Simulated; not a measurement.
**FH3SSi: interaction energy of a dimer with the counterpoise correction, by script**

How strongly do two molecules of FH3SSi bind, and how much of that is basis error? Wanted for FH3SSi: the interaction energy of a dimer with the counterpoise correction.

All numbers are computed with an electronic-structure code through its Python package. Level of theory: MP2/def2-SVP.

### 1 The system

Bond lengths: F1–Si2 1.538 Å, Si2–S3 2.115 Å, Si2–H4 1.472 Å, Si2–H5 1.496 Å, S3–H6 1.358 Å. Angles: F1–Si2–S3 108.2°, F1–Si2–H4 112.3°, F1–Si2–H5 111.0°, S3–Si2–H4 108.0°, S3–Si2–H5 109.6°, H4–Si2–H5 107.7°, Si2–S3–H6 96.6°.

The script holds or builds the structure itself.

### 2 The script

Input file fh3ssi.py:

```python
# -*- coding: utf-8 -*-
import dft as az

BASIS = "def2-SVP"
METHOD = "mp2"

FIRST = [
    ("F", (-1.8459, 0.5638, -0.2587)),
    ("Si", (-0.4045, 0.0352, -0.3571)),
    ("S", (0.5134, 0.2613, 1.5344)),
    ("H", (-0.3559, -1.3907, -0.7175)),
    ("H", (0.3746, 0.7903, -1.3867)),
    ("H", (1.7183, -0.2599, 1.1855)),
]
SECOND = [
    ("F", (2.9383, 4.1802, -0.0378)),
    ("Si", (1.6123, 3.4032, 0.0311)),
    ("S", (0.8976, 3.4897, 2.0194)),
    ("H", (0.5814, 3.9788, -0.8472)),
    ("H", (1.8057, 1.9755, -0.3711)),
    ("H", (-0.2304, 2.7623, 1.8106)),
]

def energy(atoms, ghosts=()):
    molecule = az.Crystal.molecule()
    for symbol, xyz in atoms:
        molecule = molecule.atom(symbol, xyz)
    calc = (
        molecule.calculation()
        .basis(gaussian=BASIS)
        .correlation(METHOD)
    )
    deck = calc.input()
    if ghosts:
        deck = deck.set(az.key.basis.gaussian.ghost_atoms, [{"symbol": s, "position_ang": list(xyz)} for s, xyz in ghosts])
    return az.Session.from_dict(deck).plan().execute().report["free_energy_ev"]

both = energy(FIRST + SECOND)
alone = energy(FIRST) + energy(SECOND)
ghosted = energy(FIRST, SECOND) + energy(SECOND, FIRST)
print(f"dimer {both:.6f} eV")
print(f"interaction, uncorrected   {23.060548 * (both - alone):8.3f} kcal/mol")
print(f"interaction, counterpoise  {23.060548 * (both - ghosted):8.3f} kcal/mol")
print(f"basis-set superposition    {23.060548 * (alone - ghosted):8.3f} kcal/mol")
```

### 3 What the engine is handed

The engine receives this input (first run):

```yaml
crystal:
  periodic: [false, false, false]
  atoms:
    - { symbol: F, position_ang: [-1.8459, 0.5638, -0.2587] }
    - { symbol: Si, position_ang: [-0.4045, 0.0352, -0.3571] }
    - { symbol: S, position_ang: [0.5134, 0.2613, 1.5344] }
    - { symbol: H, position_ang: [-0.3559, -1.3907, -0.7175] }
    - { symbol: H, position_ang: [0.3746, 0.7903, -1.3867] }
    - { symbol: H, position_ang: [1.7183, -0.2599, 1.1855] }
    - { symbol: F, position_ang: [2.9383, 4.1802, -0.0378] }
    - { symbol: Si, position_ang: [1.6123, 3.4032, 0.0311] }
    - { symbol: S, position_ang: [0.8976, 3.4897, 2.0194] }
    - { symbol: H, position_ang: [0.5814, 3.9788, -0.8472] }
    - { symbol: H, position_ang: [1.8057, 1.9755, -0.3711] }
    - { symbol: H, position_ang: [-0.2304, 2.7623, 1.8106] }
basis:
  gaussian:
    orbitals: def2-SVP
correlation:
  method: mp2
```

### 4 Running it

Run with:

```console
$ python fh3ssi.py
```

Log:

```text
dimer -42876.201491 eV
interaction, uncorrected      5.451 kcal/mol
interaction, counterpoise     9.825 kcal/mol
basis-set superposition       4.374 kcal/mol
```

It took 10 s on 1 thread of Arm Neoverse V1, shared host; peak memory 0.35 GiB.

### 5 What changed from run to run

The engine's inputs for some of the other runs:

Run 2, against run 1:

```diff
@@ -10,6 +9,0 @@
-    - { symbol: F, position_ang: [2.9383, 4.1802, -0.0378] }
-    - { symbol: Si, position_ang: [1.6123, 3.4032, 0.0311] }
-    - { symbol: S, position_ang: [0.8976, 3.4897, 2.0194] }
-    - { symbol: H, position_ang: [0.5814, 3.9788, -0.8472] }
-    - { symbol: H, position_ang: [1.8057, 1.9755, -0.3711] }
-    - { symbol: H, position_ang: [-0.2304, 2.7623, 1.8106] }
```

Run 3, against run 1:

```diff
@@ -4,6 +3,0 @@
-    - { symbol: F, position_ang: [-1.8459, 0.5638, -0.2587] }
-    - { symbol: Si, position_ang: [-0.4045, 0.0352, -0.3571] }
-    - { symbol: S, position_ang: [0.5134, 0.2613, 1.5344] }
-    - { symbol: H, position_ang: [-0.3559, -1.3907, -0.7175] }
-    - { symbol: H, position_ang: [0.3746, 0.7903, -1.3867] }
-    - { symbol: H, position_ang: [1.7183, -0.2599, 1.1855] }
```

Run 5, against run 1:

```diff
@@ -4,6 +3,0 @@
-    - { symbol: F, position_ang: [-1.8459, 0.5638, -0.2587] }
-    - { symbol: Si, position_ang: [-0.4045, 0.0352, -0.3571] }
-    - { symbol: S, position_ang: [0.5134, 0.2613, 1.5344] }
-    - { symbol: H, position_ang: [-0.3559, -1.3907, -0.7175] }
-    - { symbol: H, position_ang: [0.3746, 0.7903, -1.3867] }
-    - { symbol: H, position_ang: [1.7183, -0.2599, 1.1855] }
@@ -18,0 +13,7 @@
+    ghost_atoms:
+      - { symbol: F, position_ang: [-1.8459, 0.5638, -0.2587] }
+      - { symbol: Si, position_ang: [-0.4045, 0.0352, -0.3571] }
+      - { symbol: S, position_ang: [0.5134, 0.2613, 1.5344] }
+      - { symbol: H, position_ang: [-0.3559, -1.3907, -0.7175] }
+      - { symbol: H, position_ang: [0.3746, 0.7903, -1.3867] }
+      - { symbol: H, position_ang: [1.7183, -0.2599, 1.1855] }
```

### 6 The runs side by side

From the records of these 5 runs:

| run | system | ghost atoms | energy (eV) | iterations in all | CPU time (s) |
| --- | --- | --- | --- | --- | --- |
| 1 | F2H6S2Si2 | not set | -42876.2015 | 11 | 4.4 |
| 2 | FH3SSi | not set | -21438.2189 | 11 | 0.48 |
| 3 | FH3SSi | not set | -21438.2190 | 11 | 0.48 |
| 4 | FH3SSi | a list of 6 | -21438.3350 | 12 | 2.1 |
| 5 | FH3SSi | a list of 6 | -21438.2925 | 12 | 2.1 |

Totals carry meaning only in balanced differences at one level of theory.

### 7 Results

| quantity | value |
| --- | --- |
| interaction energy, uncorrected | 5.451 kcal/mol |
| interaction energy, counterpoise | 9.825 kcal/mol |
| runs compared | 5 |

In words: The pair is unbound at this geometry and level. Uncorrected it is 5.451 kcal/mol, with the counterpoise correction 9.825 kcal/mol; the difference, 4.37 kcal/mol, is the superposition error. The pose is repulsive. The dimer is a generated trial pose of unrelaxed monomers, not a minimum, so the figure is no binding energy, and the basis set is small.
